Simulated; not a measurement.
CH6ClSbSi, SMILES [CH3][SbH][SiH2]Cl, a polarisability from point charges

With the Python package of the program (0.2.0).

The cells in order, each with its output:

**Cell 1**
```python
import dft as az
import numpy as np
```

**Cell 2**
```python
BASIS_SET = "def2-SVPD"
FUNCTIONAL = "pbe"
```

**Cell 3**
```python
geometry_ang = [
    ("C", (-1.4303, 0.4221, -0.6569)),
    ("Sb", (-0.2991, -1.3466, -0.6555)),
    ("Si", (1.5636, -0.1792, 0.5215)),
    ("Cl", (2.5942, 1.1727, -0.7822)),
    ("H", (-1.0368, 1.1823, -1.4042)),
    ("H", (-1.4895, 0.9301, 0.3452)),
    ("H", (-2.4902, 0.2282, -0.9718)),
    ("H", (-0.9747, -1.8575, 0.8558)),
    ("H", (1.0676, 0.5721, 1.7337)),
    ("H", (2.5783, -1.1754, 1.0174)),
]
geometry = az.Crystal.molecule()
for symbol, xyz in geometry_ang:
    geometry = geometry.atom(symbol, xyz)
```

**Cell 4**
```python
model = geometry.calculation().basis(gaussian=BASIS_SET).functional(FUNCTIONAL).forces()
# charges +q and -q at -R and +R make a nearly even field 2 k q / R^2 at the centre
centre = np.mean([site.position_ang for site in geometry.cartesian_sites], axis=0)
field = 2 * 14.399645 * 2.0 / 40.0 ** 2
```

**Cell 5**
```python
def dipole(axis, sign):
    arm = 40.0 * np.eye(3)[axis]
    pair = [{"charge": sign * 2.0, "position_ang": (centre - arm).tolist()}, {"charge": -sign * 2.0, "position_ang": (centre + arm).tolist()}]
    deck = model.input().set(az.key.basis.gaussian.point_charges, pair)
    return np.array(az.Session.from_dict(deck).plan().execute().report["charge_distribution"]["dipole_moment_e_ang"])
```

**Cell 6**
```python
print(f"field {field:.4f} V/A")
alpha = np.array([(dipole(axis, 1) - dipole(axis, -1)) / (2 * field) * 14.399645 for axis in range(3)])
print("polarisability tensor (A^3)")
print(np.array2string(alpha, precision=3, suppress_small=True))
print(f"mean {np.trace(alpha) / 3:.3f} A^3 = {np.trace(alpha) / 3 / 0.14818471:.2f} bohr^3")
```
Output:
```text
field 0.0360 V/A
polarisability tensor (A^3)
[[17.183  1.646  0.842]
 [ 1.644 15.283 -0.202]
 [ 0.841 -0.199 13.832]]
mean 15.433 A^3 = 104.15 bohr^3
```

What to keep in mind:
- The settings weren't tested for convergence.
- The geometry is a force-field or estimated start, not a minimum of this method, and the basis set is short of its limit. The field of two point charges is only nearly even.
- def2 sets replace the cores of elements past krypton by effective core potentials.
- It ran for 41 s on 1 thread of Arm Neoverse V1, on a shared host, peak memory 0.27 GiB.

(Lines on the test bed's own set-up are left out of the output.)
